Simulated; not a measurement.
# Be5Sn: lattice vibrations and screening, part 2 of 2

Aim: for Be5Sn, relax the cell, tighten the relaxation for response calculations, get the zone-centre modes and read the electric field gradients at the nuclei.

DFT PBEsol, scalar-relativistic, plane waves, PAW. The steps go on from the part before. The cell was made up by rule, so the compound may not exist in this form.

## 5. Tight relaxation for the response runs, with the smearing for a metal

Response functions are second derivatives at a minimum, so forces and stress are first brought close to zero on the mesh and occupations that the response runs use.

input.yaml

```yaml
crystal:
  lattice:
    - [4.5986297494, 0.0, 0.0]
    - [-2.2993148747, 3.9825301856, 0.0]
    - [0.0, 0.0, 3.6037723142]
  atoms:
    - { symbol: Be, position: [0.3333333333, 0.6666666667, 0.0] }
    - { symbol: Be, position: [0.6666666667, 0.3333333333, 0.0] }
    - { symbol: Be, position: [0.5, 0.0, 0.5] }
    - { symbol: Be, position: [0.5, 0.5, 0.5] }
    - { symbol: Be, position: [0.0, 0.5, 0.5] }
    - { symbol: Sn, position: [0.0, 0.0, 0.0] }
basis:
  ecutwfc: 420
kpoints:
  mp_grid: { grid: [9, 9, 10] }
hamiltonian:
  xc: pbesol
scf:
  occupations: { method: fermi_dirac, width: 0.15 }
output:
  forces: true
  stress: true
  eigenvalues: true
relax:
  adjacent_minimum: "off"
  f_tol: 0.001
  max_steps: 60
  cell: { stress_tol: 0.01 }
```

Standard output, cut to the lines that bear on the results:

```text
Warning: RAYON_NUM_THREADS=1 ignored (pool sized by the plan → 1); use --threads N
[...]
Pseudopotentials: kind: paw
Pseudopotential: Be, paw, valence charge 2, recommended cutoff 420 eV (normal), Be.paw
Pseudopotential: Sn, paw, valence charge 14, recommended cutoff 420 eV (normal), Sn.paw
Functional definition: PBEsol
[...]
Crystal: 6 atoms, lattice volume = 66.000 Å³
Basis set: ecut = 420 eV, 1315 PW (Γ), exchange–correlation on 64×64×50 points (8 copies of the dense FFT grid, shifted against one another)
Bands: 18, of which v1, the nominal top of the filled ones, is band 12 counted from 1 (11 counted from 0)
Symmetry: 24 space group operations
Space group: P6/mmm (ITA 191), of the structure as read, at distance tolerance 4.0e-5 Å
k-points: 72 of 810
[...]
SCF iter   1: F=—  HF=-6399.577835 eV  |F-HF|=—  |Δ(HF+E_count)|=         —  Δρ=2.50e-3  dr2=5.12e-3  ethr=1.77e-3  ⟨swp⟩=5.7  Hψ=7346  notcnv=0  defer=2
[...]
  k-point 0: bands = ["-12.1471", "-12.1288", "-12.1288", "-12.0767", "-12.0767", "-2.1563", "5.4422", "5.6918", "5.6918", "6.3044", "7.0991", "7.2395", "7.2395", "11.4374", "13.9212", "14.6875", "14.6875", "15.5173"]
[...]
--- Relaxed structure (3 steps of the walk, 3 accepted, 1 SCFs on fresh bases) ---
  F+E_penalty+E_count = -6399.57477966 eV   max|allowed force component| = 1.850e-16 eV/Å   (the final SCF, on the basis selected at the relaxed cell)
  cell:  # Å, volume = 66.0699 Å³
    - [4.594832461449587, 0.0, 0.0]
    - [-2.2974162307247936, 3.979241637748724, 0.0]
    - [0.0, 0.0, 3.6135440010876727]
  atoms:
    - { symbol: Be, position: [0.33333333333333326, 0.6666666666666666, 0.0] }
    - { symbol: Be, position: [0.6666666666666667, 0.33333333333333326, 0.0] }
    - { symbol: Be, position: [0.5, 1.9913643297027578e-36, 0.5000000000000001] }
    - { symbol: Be, position: [0.5, 0.49999999999999994, 0.5000000000000001] }
    - { symbol: Be, position: [-2.7755575615628914e-17, 0.49999999999999994, 0.5000000000000001] }
    - { symbol: Sn, position: [-3.9690519667724505e-36, -8.083522397647162e-36, 0.0] }
```

Wall time 23 s (1 thread of an Arm CPU, shared host); peak memory 0.38 GiB.

Relaxation path:

```
step  E - E(step 1) (eV/cell)  largest force component (eV/Å)  pressure (GPa)  volume (Å³)
   1                   0.0000                          0.0000            0.12        66.00
   2                  -0.0003                          0.0000            0.05        66.04
   3                  -0.0003                          0.0000            0.01        66.07
   4                  -0.0004                          0.0000            0.01        66.07
```

Step 1 is the start. Step 4 repeats the geometry before it on a plane-wave basis chosen anew for that cell, so its energy need not be comparable with the rows above.

|  | before | after | change |
| --- | --- | --- | --- |
| a (Å) | 4.599 | 4.595 | -0.1 % |
| b (Å) | 4.599 | 4.595 | -0.1 % |
| c (Å) | 3.604 | 3.614 | +0.3 % |
| volume (Å³/atom) | 11.00 | 11.01 | +0.1 % |
| shortest distance (Å) | 2.238 | 2.241 | +0.1 % |
| space group (0.01 Å) | P6/mmm | P6/mmm | same |

The run keeps the 24 symmetry operations of the start, so it could not have lowered the symmetry.

## 6. Zone-centre modes

Changes to input.yaml since step 5:

```diff
@@ -2,5 +2,5 @@
   lattice:
-    - [4.5986297494, 0.0, 0.0]
-    - [-2.2993148747, 3.9825301856, 0.0]
-    - [0.0, 0.0, 3.6037723142]
+    - [4.5948324614, 0.0, 0.0]
+    - [-2.2974162307, 3.9792416377, 0.0]
+    - [0.0, 0.0, 3.6135440011]
   atoms:
@@ -21,9 +21,5 @@
 output:
-  forces: true
-  stress: true
   eigenvalues: true
-relax:
-  adjacent_minimum: "off"
-  f_tol: 0.001
-  max_steps: 60
-  cell: { stress_tol: 0.01 }
+phonons:
+  method: dfpt
+  eigenvectors: true
```

Standard output:

```text
Warning: RAYON_NUM_THREADS=1 ignored (pool sized by the plan → 1); use --threads N
zone centre: on kpoints.mp_grid the ground state, and the responses unless they are solved on pairs of k-points, stand on 150 of the mesh's 810 k-points, reduced under 4 symmetry operations, with k and −k counted as one. Each operation leaves every solved displacement unchanged or reverses it
Engine: dft, aarch64-unknown-linux-gnu
Pseudopotentials: kind: paw
Pseudopotential: Be, paw, valence charge 2, recommended cutoff 420 eV (normal), Be.paw
Pseudopotential: Sn, paw, valence charge 14, recommended cutoff 420 eV (normal), Sn.paw
Functional definition: PBEsol
  exchange = pbesol_x
  correlation = pbesol_c
Crystal: 6 atoms, lattice volume = 66.070 Å³
Basis set: ecut = 420 eV, 1315 PW (Γ), exchange–correlation on 64×64×50 points (8 copies of the dense FFT grid, shifted against one another)
Bands: 18, of which v1, the nominal top of the filled ones, is band 12 counted from 1 (11 counted from 0)
Symmetry: 24 space group operations
k-points: 150 of 810 (irreducible under 4 space group operations, time reversal used)
Non-local potential: Be, projectors of the file, l = 0: 2, l = 1: 2, l = 2: 1
Non-local potential: Sn, projectors of the file, l = 0: 2, l = 1: 2, l = 2: 2, l = 3: 2
PAW form: soft (Blöchl's): semilocal exchange-correlation on the pseudo side does not see the compensation charge
PAW frozen core: Be, regenerated for the run's functional, and the local potential with it (the file was generated under x = pbe(κ = 0.804, μ = 0.2195149727645171), c = pbe(β = 0.06672455060314922))
PAW frozen core: Sn, regenerated for the run's functional, and the local potential with it (the file was generated under x = pbe(κ = 0.804, μ = 0.2195149727645171), c = pbe(β = 0.06672455060314922))
PAW one-centre angular grid: Be, 110 points (default); XC on 64 Gauss nodes
PAW one-centre angular grid: Sn, 590 points (default); XC on 64 Gauss nodes
Initial density: superposition of atomic densities (neutral atoms: chi_scale 0, normalization atom), corrected by the library's trained network
Initial wavefunctions: pseudopotential atomic-orbital guess
Functional: x = pbesol(κ = 0.804, μ = 0.12345679012345678), c = pbesol(β = 0.046)
SCF iter   1: F=—  HF=-6399.578192 eV  |F-HF|=—  |Δ(HF+E_count)|=         —  Δρ=2.48e-3  dr2=4.95e-3  ethr=1.77e-3  ⟨swp⟩=5.5  Hψ=15232  notcnv=0  defer=2
preconditioner: auto → none  [metal: Δε(μ)=0.078 eV  Ē_g=15.132 eV  σ=0.150 eV  W_gap=0.13  n_scr=8 (ndim 8)  ℏωp=22.4 eV  f_vac=0.000  D(μ)=1.74/eV (n_scr^D=8)  sad-step TF]
SCF iter   2: F=—  HF=-6399.575492 eV  |F-HF|=—  |Δ(HF+E_count)|=   2.70e-3  Δρ=1.51e-3  dr2=1.89e-3  ethr=2.06e-5  ⟨swp⟩=1.3  Hψ=4131  notcnv=0  defer=2
SCF iter   3: F=—  HF=-6399.574845 eV  |F-HF|=—  |Δ(HF+E_count)|=   6.47e-4  Δρ=5.11e-4  dr2=9.10e-5  ethr=7.88e-6  ⟨swp⟩=2.0  Hψ=4517  notcnv=0  defer=2
SCF iter   4: F=—  HF=-6399.574799 eV  |F-HF|=—  |Δ(HF+E_count)|=   4.61e-5  Δρ=1.57e-4  dr2=4.59e-5  ethr=3.79e-7  ⟨swp⟩=2.0  Hψ=4519  notcnv=0  defer=2
SCF iter   5: F=—  HF=-6399.574780 eV  |F-HF|=—  |Δ(HF+E_count)|=   1.83e-5  Δρ=2.98e-5  dr2=1.15e-6  ethr=1.91e-7  ⟨swp⟩=2.0  Hψ=4479  notcnv=0  defer=2
SCF iter   6: F=—  HF=-6399.574780 eV  |F-HF|=—  |Δ(HF+E_count)|=   5.05e-7  Δρ=2.71e-5  dr2=3.46e-7  ethr=4.81e-9  ⟨swp⟩=2.0  Hψ=4538  notcnv=0  defer=2
SCF iter   7: F=—  HF=-6399.574780 eV  |F-HF|=—  |Δ(HF+E_count)|=   2.12e-7  Δρ=6.37e-6  dr2=1.99e-8  ethr=1.44e-9  ⟨swp⟩=2.3  Hψ=3936  notcnv=0  defer=2
SCF iter   8: F=—  HF=-6399.574780 eV  |F-HF|=—  |Δ(HF+E_count)|=   1.22e-8  Δρ=1.03e-6  dr2=4.43e-10  ethr=8.29e-11  ⟨swp⟩=2.2  Hψ=4360  notcnv=0  defer=2
SCF iter   9: F=-6399.574780 eV  HF=-6399.574780 eV  |F-HF|=1.82e-12  |Δ(HF+E_count)|=  2.93e-10  Δρ=7.13e-8  dr2=2.92e-12  ethr=1.00e-12  ⟨swp⟩=4.8  Hψ=12970  notcnv=0
SCF 1 converged in 9 iterations: F = -6399.574780 eV  dr2 = 2.92e-12
DFPT response loops at Γ: preconditioner auto → Kerker (q_TF=auto, 2.305 Å⁻¹) (partly filled bands, converged f_vac=0.000); β = 1.00, the filter's whole step (`scf.mixing.beta` (0.50) is not read by the response loops under this deck's `scf.mixing.preconditioner`; to damp them name `kerker` or `kerker_dos`, under which they read `scf.mixing.beta`, and type it under 1.00, their step now; both keys bind the ground state too); Broyden in place of MSR1
SCF converged after 9 iterations
Free energy (F): -6399.574780 eV
Harris-Foulkes:  -6399.574780 eV  (|F-HF|=1.82e-12)
Internal energy: -6399.444007 eV  (E = F + TS)
E sigma→0 (E₀):  -6399.509394 eV
Entropy (-TS):   -0.130772 eV (-21.795 meV/atom)
Fermi energy:    9.497732 eV
--- Per-component energies (eV) ---
  E_band       = -54.768712
  E_kinetic    = 287.866991
  E_local      = -1055.535695  (includes V_loc(G=0)·N_el)
  E_nonlocal   = -7.610248
  E_hartree    = 641.754569
  E_xc         = -476.126199
  E_vxc        = -199.517980  (∫ρ·V_xc dr)
  E_paw        = -4352.532833  (= ΣΔE_a)
  E_vpaw       = -363.480989  (= ΣTr[D̂ρ^β])
  E_aug_tail   = -0.000004  (compensation charges beyond the density's cutoff)
  E_ewald      = -1437.593085
  E_core_change = 0.332496  (= ΣΔE_core)
  E_smearing   = -0.130772  (= −TS)
  E_closure    = 0.000000  (closes the sum)
  Σ components = -6399.574780   (vs F -6399.574780, Δ=0.00e0)
--- Band table (eV; the first three rows and the last of 150) ---
  k-point 0: bands = ["-12.1471", "-12.1288", "-12.1288", "-12.0767", "-12.0767", "-2.1563", "5.4422", "5.6918", "5.6918", "6.3044", "7.0991", "7.2395", "7.2395", "11.4374", "13.9212", "14.6875", "14.6875", "15.5173"]
  k-point 1: bands = ["-12.1397", "-12.1285", "-12.1285", "-12.0797", "-12.0797", "-2.0585", "5.4668", "5.5498", "5.8159", "5.8159", "7.2812", "7.2812", "7.4160", "12.0227", "13.5976", "14.3060", "14.3060", "14.6755"]
  k-point 2: bands = ["-12.1276", "-12.1276", "-12.1205", "-12.0876", "-12.0876", "-1.7678", "4.2752", "5.5339", "6.1853", "6.1853", "7.3980", "7.3980", "7.8113", "12.7038", "12.9286", "13.1170", "13.1170", "13.5191"]
  k-point 149: bands = ["-12.1204", "-12.1149", "-12.1122", "-12.1098", "-12.0644", "0.8313", "2.4687", "3.7748", "4.4033", "4.5013", "5.2930", "9.5667", "9.7740", "11.0892", "11.9998", "15.3633", "15.5678", "15.6378"]
--- Phonons (Γ-DFPT): 7 representative perturbations + reference, on 150 of 810 k-points (Σ response iterations 20) ---
  k mesh reduced under 4 symmetry operations, with k and −k counted as one. Each operation leaves every solved displacement unchanged or reverses it
  ASR residual: 9.973e-5 → 0.000e0 eV/Å²; symmetrization residual: 1.460e-6 eV/Å²
  ASR residual per site (eV/Å²): 9.97e-5 9.97e-5 2.82e-5 2.39e-5 2.39e-5 9.87e-5
  Γ frequencies (cm⁻¹): 0.00 0.00 0.00 47.42 173.23 173.23 246.09 330.70 330.70 375.94 375.94 447.71 447.71 477.72 509.83 509.83 579.53 630.96
  non-analytic LO–TO correction: not included (Born effective charges unavailable; polar crystals: no LO–TO splitting at Γ)
```

Run time: 2.1 min. Hardware: 1 thread of an Arm CPU, shared host; peak memory 0.91 GiB.

Optical levels at the zone centre, without the three acoustic modes (i: imaginary):

```
cm⁻¹  modes
  47      1
 173      2
 246      1
 331      2
 376      2
 448      2
 478      1
 510      2
 580      1
 631      1
```

Displacements in the lowest optical mode (47 cm⁻¹), eigenvector over the root of the mass, scaled so that the longest move is 1.

```
atom     x     y      z
 Be1  0.00  0.00  -1.00
 Be2  0.00  0.00  -1.00
 Be3  0.00  0.00  -0.92
 Be4  0.00  0.00  -0.92
 Be5  0.00  0.00  -0.92
 Sn6  0.00  0.00   0.36
```

Displacements in the highest mode (631 cm⁻¹), eigenvector over the root of the mass, scaled so that the longest move is 1.

```
atom     x     y      z
 Be1  0.00  0.00  -1.00
 Be2  0.00  0.00  -1.00
 Be3  0.00  0.00   0.71
 Be4  0.00  0.00   0.71
 Be5  0.00  0.00   0.71
 Sn6  0.00  0.00  -0.01
```

## 7. Electric field gradients at the nuclei

Changes to input.yaml since step 6:

```diff
@@ -21,5 +21,11 @@
 output:
+  forces: true
+  stress: true
   eigenvalues: true
-phonons:
-  method: dfpt
-  eigenvectors: true
+  efg: {}
+checkpoint:
+  read: start.run
+  write: ck
+  compress: false
+  write_wavefunctions: false
+  write_every: 100000
```

Standard output:

```text
Warning: RAYON_NUM_THREADS=1 ignored (pool sized by the plan → 1); use --threads N
Sn: output.efg is read without spin–orbit coupling, which moves field gradients at and beside such atoms by some per cent and up to a factor of two; PAW files take it under magnetization.noncollinear and magnetization.spin_orbit
Engine: dft, aarch64-unknown-linux-gnu
Pseudopotentials: kind: paw
Pseudopotential: Be, paw, valence charge 2, recommended cutoff 420 eV (normal), Be.paw
Pseudopotential: Sn, paw, valence charge 14, recommended cutoff 420 eV (normal), Sn.paw
Functional definition: PBEsol
  exchange = pbesol_x
  correlation = pbesol_c
Crystal: 6 atoms, lattice volume = 66.070 Å³
Basis set: ecut = 420 eV, 1315 PW (Γ), exchange–correlation on 64×64×50 points (8 copies of the dense FFT grid, shifted against one another)
Bands: 18, of which v1, the nominal top of the filled ones, is band 12 counted from 1 (11 counted from 0)
Symmetry: 24 space group operations
Space group: P6/mmm (ITA 191), of the structure as read, at distance tolerance 4.0e-5 Å
k-points: 72 of 810
Non-local potential: Be, projectors of the file, l = 0: 2, l = 1: 2, l = 2: 1
Non-local potential: Sn, projectors of the file, l = 0: 2, l = 1: 2, l = 2: 2, l = 3: 2
PAW form: soft (Blöchl's): semilocal exchange-correlation on the pseudo side does not see the compensation charge
PAW frozen core: Be, regenerated for the run's functional, and the local potential with it (the file was generated under x = pbe(κ = 0.804, μ = 0.2195149727645171), c = pbe(β = 0.06672455060314922))
PAW frozen core: Sn, regenerated for the run's functional, and the local potential with it (the file was generated under x = pbe(κ = 0.804, μ = 0.2195149727645171), c = pbe(β = 0.06672455060314922))
PAW one-centre angular grid: Be, 110 points (default); XC on 64 Gauss nodes
PAW one-centre angular grid: Sn, 590 points (default); XC on 64 Gauss nodes
Initial density: read from a saved state, or passed on in memory by an earlier SCF of this step, an earlier step, the calling program or the single point that the run made first
Initial wavefunctions: pseudopotential atomic-orbital guess
Functional: x = pbesol(κ = 0.804, μ = 0.12345679012345678), c = pbesol(β = 0.046)
iter 1 solved again at ethr=2.21e-7 eV; its pass at ethr=3.10e-3 eV (dr2=5.30e-5 eV) is discarded
SCF iter   1: F=—  HF=-6399.574780 eV  |F-HF|=—  |Δ(HF+E_count)|=         —  Δρ=5.98e-7  dr2=1.30e-10  ethr=2.21e-7  ⟨swp⟩=2.8  Hψ=10326  notcnv=0
eigensolver tolerance schedule: the retry pair's looser diagonalisation over-reported the residual by 408889.84 of it (diagonalisation noise at an unbounded share of the residual, at the tolerance the schedule requests for it); recorded, not acted on — ethr = c·dr2/N_el stays at c = 1.0e-1
preconditioner: auto → none  [metal: Δε(μ)=0.079 eV  Ē_g=15.158 eV  σ=0.150 eV  W_gap=0.13  n_scr=8 (ndim 8)  ℏωp=22.4 eV  f_vac=0.000  D(μ)=1.74/eV (n_scr^D=8)]
SCF iter   2: F=-6399.574780 eV  HF=-6399.574780 eV  |F-HF|=8.55e-11  |Δ(HF+E_count)|=   5.79e-8  Δρ=4.38e-7  dr2=8.65e-11  ethr=1.00e-12  ⟨swp⟩=6.6  Hψ=6432  notcnv=0
SCF 1 converged in 2 iterations: F = -6399.574780 eV  dr2 = 8.65e-11
SCF converged after 2 iterations
Free energy (F): -6399.574780 eV
Harris-Foulkes:  -6399.574780 eV  (|F-HF|=8.55e-11)
Internal energy: -6399.444007 eV  (E = F + TS)
E sigma→0 (E₀):  -6399.509394 eV
Entropy (-TS):   -0.130772 eV (-21.795 meV/atom)
Fermi energy:    9.497731 eV
--- Per-component energies (eV) ---
  E_band       = -54.768811
  E_kinetic    = 287.866944
  E_local      = -1055.535723  (includes V_loc(G=0)·N_el)
  E_nonlocal   = -7.610199
  E_hartree    = 641.754628
  E_xc         = -476.126178
  E_vxc        = -199.517954  (∫ρ·V_xc dr)
  E_paw        = -4352.532886  (= ΣΔE_a)
  E_vpaw       = -363.481085  (= ΣTr[D̂ρ^β])
  E_aug_tail   = -0.000004  (compensation charges beyond the density's cutoff)
  E_ewald      = -1437.593085
  E_core_change = 0.332496  (= ΣΔE_core)
  E_smearing   = -0.130772  (= −TS)
  E_closure    = 0.000000  (closes the sum)
  Σ components = -6399.574780   (vs F -6399.574780, Δ=0.00e0)
--- Forces (eV/Å), atoms counted from 1 ---
  atom   1  Be     0.00000000    -0.00000000     0.00000000
  atom   2  Be     0.00000000     0.00000000     0.00000000
  atom   3  Be     0.00000000    -0.00000000     0.00000000
  atom   4  Be    -0.00000000     0.00000000     0.00000000
  atom   5  Be    -0.00000000     0.00000000     0.00000000
  atom   6  Sn     0.00000000    -0.00000000     0.00000000
  max |Σ_I F_I| component: 2.78e-17 eV/Å
--- Stress (GPa, compression-positive) ---
        0.008532       0.000000      -0.000000
        0.000000       0.008532      -0.000000
       -0.000000      -0.000000       0.007840
  P = ⅓ Tr σ = 0.0083 GPa (0.083 kbar)
--- PAW observables at the nuclei: V_zz in 10²¹ V/m², potentials from the cell's mean, atoms counted from 1 ---
  atom   1  Be V_zz =    -0.368278   η = 0.0000   by run symmetry: allowed
            electrostatic potential = -244.694899 V   contact ρ = none
  atom   2  Be V_zz =    -0.368278   η = 0.0000   by run symmetry: allowed
            electrostatic potential = -244.694899 V   contact ρ = none
  atom   3  Be V_zz =    +0.357229   η = 0.1394   by run symmetry: allowed
            electrostatic potential = -244.625341 V   contact ρ = none
  atom   4  Be V_zz =    +0.357229   η = 0.1394   by run symmetry: allowed
            electrostatic potential = -244.625341 V   contact ρ = none
  atom   5  Be V_zz =    +0.357229   η = 0.1394   by run symmetry: allowed
            electrostatic potential = -244.625341 V   contact ρ = none
  atom   6  Sn V_zz =    +3.017559   η = 0.0000   by run symmetry: allowed
            electrostatic potential = -8171.696564 V   contact ρ = none
--- Band table (eV; the first three rows and the last of 72) ---
  k-point 0: bands = ["-12.1471", "-12.1288", "-12.1288", "-12.0767", "-12.0767", "-2.1563", "5.4422", "5.6918", "5.6918", "6.3044", "7.0991", "7.2394", "7.2394", "11.4374", "13.9212", "14.6875", "14.6875", "15.5173"]
  k-point 1: bands = ["-12.1397", "-12.1285", "-12.1285", "-12.0797", "-12.0797", "-2.0585", "5.4668", "5.5498", "5.8159", "5.8159", "7.2812", "7.2812", "7.4160", "12.0227", "13.5976", "14.3060", "14.3060", "14.6755"]
  k-point 2: bands = ["-12.1276", "-12.1276", "-12.1205", "-12.0876", "-12.0876", "-1.7678", "4.2752", "5.5339", "6.1853", "6.1853", "7.3980", "7.3980", "7.8113", "12.7038", "12.9286", "13.1170", "13.1170", "13.5191"]
  k-point 71: bands = ["-12.1156", "-12.1156", "-12.1117", "-12.1117", "-12.0633", "1.5677", "3.2681", "3.2681", "3.7349", "3.7349", "4.1152", "10.5735", "11.2177", "11.2177", "12.6423", "12.6423", "15.1556", "17.1917"]
```

It took 4.8 s on 1 thread of an Arm CPU, shared host; peak memory 0.4 GiB.

Field gradients at the distinct sites:

```
atom  V_zz (10²¹ V/m²)     η
 Be1            -0.368  0.00
 Be3             0.357  0.14
 Sn6              3.02  0.00
```

## 8. Outcome

This closing draws on all 2 parts. Changes of volume or cell count from the first structure of part 1.

| quantity | value |
| --- | --- |
| relaxed cell | a = 4.595 Å, b = 4.595 Å, c = 3.614 Å, α = 90.00°, β = 90.00°, γ = 120.00° |
| space group (0.01 Å) | P6/mmm (No. 191) |
| volume | 11.01 Å³/atom |
| formation energy (elements from runs with the same settings, not shown) | +0.34 eV/atom |
| optical modes at Γ | 47 to 631 cm⁻¹ |
| largest V_zz, in size | 3.02 ×10²¹ V/m² at Sn |

Relaxation raised the volume by 24.3 %. No zone-centre mode is imaginary. That tests stability at Γ alone. Sn6 feels the strongest gradient, 3.02 ×10²¹ V/m². η reaches 0.14, at a site without such an axis as would force it to zero. Spin-orbit coupling is left out, which matters for gradients at heavy nuclei. For a metal these values are sensitive to the k mesh.
